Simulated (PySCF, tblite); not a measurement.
# C₄H₅N₂SeSi radical: geometry, infrared bands and EPR parameters

Aim: predict the infrared bands and EPR parameters of C₄H₅N₂SeSi radical (`c1n[se]nc1[Si]1CC1`).

The runs use tblite 0.8.0 and PySCF 2.14.0, with density-fitted response routines of our own; the level of theory stands in each step. All values are computed, except where a source is named. Atoms count from 0, in the outputs and in this text.

## (1) The molecule as given

13 atoms, charge 0, multiplicity 2; geometry from: force field or distance geometry start.

Bonds of the start (Å): C0–N1 1.29, N1–Se2 1.92, Se2–N3 1.68, N3–C4 1.35, C4–Si5 1.86, Si5–C6 1.85, C6–C7 1.52, C4–C0 1.36, C7–Si5 1.85, C0–H8 1.14, C6–H9 1.10, C6–H10 1.12, C7–H11 1.11, C7–H12 1.10.

## (2) Optimising the geometry with GFN2-xTB

The job: settings as JSON, then the geometry in Å.

```
{"job": {"kind": "relax", "xc": "GFN2-xTB", "basis": "xTB"}, "charge": 0, "multiplicity": 2}
C      2.019600    -0.938200    -0.119200
N      3.146400    -0.765800    -0.720400
Se     3.213100     1.142900    -0.869200
N      1.713200     1.308400    -0.133300
C      1.221300     0.105200     0.217200
Si    -0.434000    -0.045400     1.058600
C     -1.886300    -0.566000     0.030600
C     -1.851600     0.918200     0.354500
H      1.666400    -1.992900     0.135100
H     -1.781900    -0.784400    -1.044500
H     -2.651200    -1.222100     0.514500
H     -2.689300     1.210700     1.024700
H     -1.690000     1.629800    -0.466100
```

Command:

```bash
> OMP_NUM_THREADS=1 python probes_run.py task.json out
```

This one command runs all jobs of the session in turn.

Output:

```text
step      E/eV     max force
  0    -590.58401    3.842
  1    -590.92061    1.315
  2    -590.98813    0.856
  3    -591.04099    0.458
  4    -591.05064    0.367
  5    -591.06786    0.267
  6    -591.07481    0.258
  7    -591.07892    0.121
  8    -591.08150    0.142
  9    -591.08453    0.154
 10    -591.08770    0.199
 11    -591.09045    0.175
 12    -591.09214    0.096
 13    -591.09305    0.093
 14    -591.09371    0.084
 15    -591.09452    0.097
 16    -591.09551    0.097
 17    -591.09649    0.087
 18    -591.09726    0.066
 19    -591.09787    0.073
 20    -591.09846    0.076
 21    -591.09908    0.085
 22    -591.09969    0.074
 23    -591.10021    0.052
 24    -591.10072    0.052
 25    -591.10133    0.080
 26    -591.10222    0.106
 27    -591.10349    0.109
 28    -591.10517    0.133
 29    -591.10718    0.145
 30    -591.10943    0.115
 31    -591.11163    0.120
 32    -591.11337    0.102
 33    -591.11477    0.088
 34    -591.11588    0.093
 35    -591.11659    0.066
 36    -591.11704    0.045
 37    -591.11735    0.045
 38    -591.11757    0.046
 39    -591.11771    0.034
 40    -591.11781    0.025
 41    -591.11788    0.020
 42    -591.11795    0.019
 43    -591.11800    0.025
 44    -591.11807    0.022
 45    -591.11811    0.015
 46    -591.11813    0.012
 47    -591.11815    0.011
 48    -591.11817    0.011
 49    -591.11818    0.010
 50    -591.11819    0.013
 51    -591.11821    0.013
 52    -591.11823    0.011
 53    -591.11825    0.014
 54    -591.11828    0.015
 55    -591.11831    0.015
 56    -591.11835    0.024
 57    -591.11839    0.024
 58    -591.11843    0.018
 59    -591.11847    0.023
 60    -591.11850    0.026
 61    -591.11856    0.030
 62    -591.11865    0.035
 63    -591.11879    0.040
 64    -591.11898    0.048
 65    -591.11923    0.055
 66    -591.11952    0.059
 67    -591.11983    0.055
 68    -591.12009    0.039
 69    -591.12022    0.023
 70    -591.12028    0.018
 71    -591.12030    0.017
 72    -591.12032    0.022
 73    -591.12035    0.014
 74    -591.12037    0.011
 75    -591.12040    0.013
 76    -591.12042    0.011
 77    -591.12043    0.008
```

Relaxation path: (not every step is listed)

```tsv
step	energy from step 0 (eV)	largest force (eV/Å)
0	0.0000	3.8419
1	-0.3366	1.3152
2	-0.4041	0.8562
3	-0.4570	0.4580
4	-0.4666	0.3671
5	-0.4838	0.2669
6	-0.4908	0.2585
7	-0.4949	0.1214
8	-0.4975	0.1421
14	-0.5097	0.0841
20	-0.5145	0.0765
26	-0.5182	0.1063
32	-0.5294	0.1016
38	-0.5336	0.0459
44	-0.5341	0.0218
50	-0.5342	0.0132
56	-0.5343	0.0235
62	-0.5346	0.0353
68	-0.5361	0.0389
72	-0.5363	0.0222
73	-0.5363	0.0145
74	-0.5364	0.0112
75	-0.5364	0.0131
76	-0.5364	0.0112
77	-0.5364	0.0081
```

Distances of close pairs at the start and the end, largest changes first:

```tsv
bond	before (Å)	after (Å)	change (Å)
N1–Se2	1.916	1.777	-0.139
Se2–N3	1.679	1.774	+0.095
C0–C4	1.356	1.421	+0.065
C0–H8	1.141	1.078	-0.063
C6–H10	1.118	1.080	-0.038
C6–C7	1.520	1.555	+0.036
Si5–C6	1.854	1.886	+0.032
C7–H11	1.112	1.080	-0.032
```

The next job starts from the end point, and lists it.

## (3) Infrared spectrum with GFN2-xTB

The job: settings as JSON, then the geometry in Å.

```
{"job": {"kind": "ir", "xc": "GFN2-xTB", "basis": "xTB"}, "charge": 0, "multiplicity": 2}
C      2.037261    -0.962879    -0.229506
N      3.253409    -0.746166    -0.637576
Se     3.577561     1.000345    -0.605363
N      1.935842     1.332373    -0.020102
C      1.280164     0.192307     0.103278
Si    -0.399750     0.152511     0.879344
C     -1.943626    -0.606948     0.107255
C     -2.020701     0.931434     0.323971
H      1.656974    -1.970219    -0.184058
H     -1.940141    -0.931813    -0.925206
H     -2.638219    -1.187396     0.697048
H     -2.751157     1.263338     1.047472
H     -2.052004     1.533599    -0.574285
```

Output:

```text
mode    cm-1     km/mol
  1      33.3      0.13
  2      58.5      3.19
  3      88.1      0.82
  4     183.6      7.97
  5     214.7      8.26
  6     326.4      3.19
  7     412.5     27.48
  8     507.7     12.60
  9     577.7      4.30
 10     591.0     23.48
 11     617.4      3.38
 12     692.8     55.86
 13     725.4    107.18
 14     736.0     20.39
 15     752.5     59.32
 16     828.7      1.84
 17     849.3      6.71
 18     941.9     14.48
 19    1028.3     10.12
 20    1033.9     12.45
 21    1056.4      9.66
 22    1121.1     16.47
 23    1139.5      0.03
 24    1266.2      9.59
 25    1317.6     52.12
 26    1424.7      0.62
 27    1442.8      0.41
 28    1446.2     42.82
 29    3043.6     16.45
 30    3052.7     18.23
 31    3068.3      8.95
 32    3082.6     25.89
 33    3093.3     11.59
```

The strongest bands and the atoms that carry them (share of the mass-weighted mode):

```tsv
cm⁻¹	km/mol	atoms
412	27.5	N1 41 %, N3 27 %, C0 12 %, C4 11 %
591	23.5	N3 40 %, N1 33 %, Se2 11 %
693	55.9	C6 32 %, C7 28 %, Si5 16 %
725	107.2	N3 41 %, N1 35 %
752	59.3	Si5 28 %, C7 15 %, C6 14 %
1318	52.1	C4 55 %, N3 32 %
1446	42.8	C0 51 %, N1 36 %
3083	25.9	H11 42 %, H10 39 %
```

## (4) g tensor and hyperfine couplings: B3LYP/def2-TZVP-core+pcH-1

Same as in step 3 but for these lines:

```diff
@@ -1,2 +1,2 @@
-{"job": {"kind": "ir", "xc": "GFN2-xTB", "basis": "xTB"}, "charge": 0, "multiplicity": 2}
+{"job": {"kind": "epr", "basis": "pcH-1"}, "charge": 0, "multiplicity": 2}
 C      2.037261    -0.962879    -0.229506
```

Method: UKS B3LYP, def2-TZVP-core on Se, pcH-1 on C H N Si, non-relativistic, mean-field spin-orbit, GIAO.

Output:

```text
UKS, coarse grid
  cycle   1  E = -2955.81718333  |g| = 1.53e+00
  cycle   2  E = -2955.61319667  |g| = 1.02e+00
  cycle   3  E = -2955.76198310  |g| = 6.52e-01
  cycle   4  E = -2955.94187447  |g| = 1.27e-01
  cycle   5  E = -2955.94833870  |g| = 6.38e-02
  cycle   6  E = -2955.95034305  |g| = 2.59e-02
  cycle   7  E = -2955.95057144  |g| = 1.24e-02
  cycle   8  E = -2955.95064053  |g| = 2.47e-03
  cycle   9  E = -2955.95064246  |g| = 1.72e-03
  cycle  10  E = -2955.95064421  |g| = 5.20e-04
UKS, final grid
  cycle   1  E = -2955.95065315  |g| = 8.38e-04
  cycle   2  E = -2955.95065203  |g| = 1.78e-03
  cycle   3  E = -2955.95065349  |g| = 2.82e-04
  cycle   4  E = -2955.95065353  |g| = 7.82e-05
  cycle   5  E = -2955.95065354  |g| = 6.62e-05
  cycle   6  E = -2955.95065355  |g| = 3.06e-05
  cycle   7  E = -2955.95065355  |g| = 1.74e-05
E = -2955.95065355 Eh   <S^2> = 0.7541 (exact 0.7500)
g shifts (ppm)      1          2          3
  rmc          -159       -159       -159
  gc             29         77         50
  oz_so       -3289       2641       7315
  total       -3418       2560       7206
hyperfine (MHz)  atom isotope    a_iso     a_fc   dipolar eigenvalues
    0   13C       4.23       4.21     -2.15     -1.03      3.18
    1   14N      -0.88      -0.88     -1.92      0.75      1.17
    2  77Se       4.11       7.48    -28.62    -22.25     50.86
    3   14N       7.94       7.75     -4.31     -3.74      8.06
    4   13C      66.51      66.67    -11.04     -2.90     13.94
    5  29Si    -637.88    -638.87   -142.83     67.42     75.41
    6   13C       7.50       7.49     -4.76     -3.81      8.57
    7   13C      16.35      16.33     -6.40     -5.61     12.01
    8    1H      -1.38      -1.40     -1.89     -0.90      2.79
    9    1H       7.29       7.29     -3.66     -0.57      4.23
   10    1H      15.57      15.55     -3.57     -2.84      6.41
   11    1H       9.85       9.84     -4.05     -3.05      7.11
   12    1H       7.97       7.97     -4.34     -0.50      4.85
```

It took 6.3 min on 1 thread of Arm Neoverse N1, shared host; peak memory 1.4 GiB.

Principal g values 1.99890, 2.00488, 2.00953; g(iso) = 2.00444, against 2.00232 for a free electron.

Hyperfine couplings; where a row names several nuclei, a(iso) is their mean (it holds for fast rotation or exchange) and the dipolar term the largest among them:

```tsv
nuclei	isotope	a(iso) (MHz)	a(iso) (G, at g = 2.0023)	largest dipolar term (MHz)
Si5	29Si	-637.9	-227.6	-142.8
C4	13C	66.5	23.7	13.9
C6, C7	13C	11.9	4.3	12.0
H9, H10, H11, H12	1H	10.2	3.6	7.1
N3	14N	7.9	2.8	8.1
C0	13C	4.2	1.5	3.2
Se2	77Se	4.1	1.5	50.9
H8	1H	-1.4	-0.5	2.8
N1	14N	-0.9	-0.3	-1.9
```

Mulliken spin populations:

C0 0.02; N1 -0.02; Se2 0.05; N3 0.08; C4 -0.01; Si5 0.82; C6 0.02; C7 0.04; H8 0.00; H9 0.00; H10 0.00; H11 0.00; H12 0.00

In first order the couplings over 0.8 MHz of 1H, 14N give 90 distinct lines over 21.3 G, if the averaged nuclei exchange fast; the same motion can average rows kept apart here too.

The fields below are evaluated on a grid from the run's orbitals.

ELF in a plane through or near 8 of the atoms.

Ten even steps from '0' (0.00) to '9' (1.00):
```
0000000000000000000000000000
0000000000000000000000000000
0000000000000000000000000000
0000000027840000000000000000
0000000069992000000221000000
0000220079993001113786100000
0003673169991024446998300000
0015897545850047755998200000
0004883843652358833662000000
0001574757967724667730000000
0000267503417911467742000000
0013422325737824758277300000
0157667274472136773688600000
0168823374583014555566400000
0058874358996002222112100000
0025763127985000000000000000
0001331004662000000000000000
0000000000000000000000000000
0000000000000000000000000000
0000000000000000000000000000
```
The map spans 12.3 Å across and 8.9 Å up, centred on the molecule. Atoms in the plane (x, y in Å): C0 (-2.1, 0.8), N1 (-3.4, 0.5), Se2 (-3.5, -1.3), N3 (-1.8, -1.5), C4 (-1.2, -0.3), C6 (1.9, 0.8), C7 (2.1, -0.8), H8 (-1.8, 1.8).

On the surface of density 0.002 e/bohr³ the electrostatic potential runs from -1.33 V near N3 to 1.22 V near Se2.

The spin density lies nearest to Si5 65 %; N3 7 %; C4 6 %.

## (5) What came out

```
                                                                  quantity                    value
                                 strongest single infrared mode (GFN2-xTB)     725 cm⁻¹, 107 km/mol
                                              zero-point energy (GFN2-xTB)            52.5 kcal/mol
                                                            g(iso) (B3LYP)                  2.00444
                                                                      ⟨S²⟩       0.754 (exact 0.75)
                                        largest a(iso) (averaged by class)  29Si on Si5, -637.9 MHz
potential on the surface of density 0.002 e/bohr³, 1st and 99th percentile       -1.33 V and 1.22 V
```

Relaxing lowered the energy by 0.536 eV in 77 steps; the close pair that moved most is N1–Se2, from 1.916 to 1.777 Å. All 33 modes are real, so the xTB geometry is a minimum. The strongest single mode, at 725 cm⁻¹, moves mainly N3 and N1. GFN2-xTB is a fitted tight-binding method: band positions and strengths are rough. Its intensities can rank the bands wrongly. Most of the unpaired spin sits on Si5 (0.82 e). The isotropic g lies 2.1 ppt above the free-electron value. The hyperfine terms hold no scalar relativity, which the heavier nuclei need. The conformer search found further structures of the same energy, which may be mirror or relabelled copies of this one.
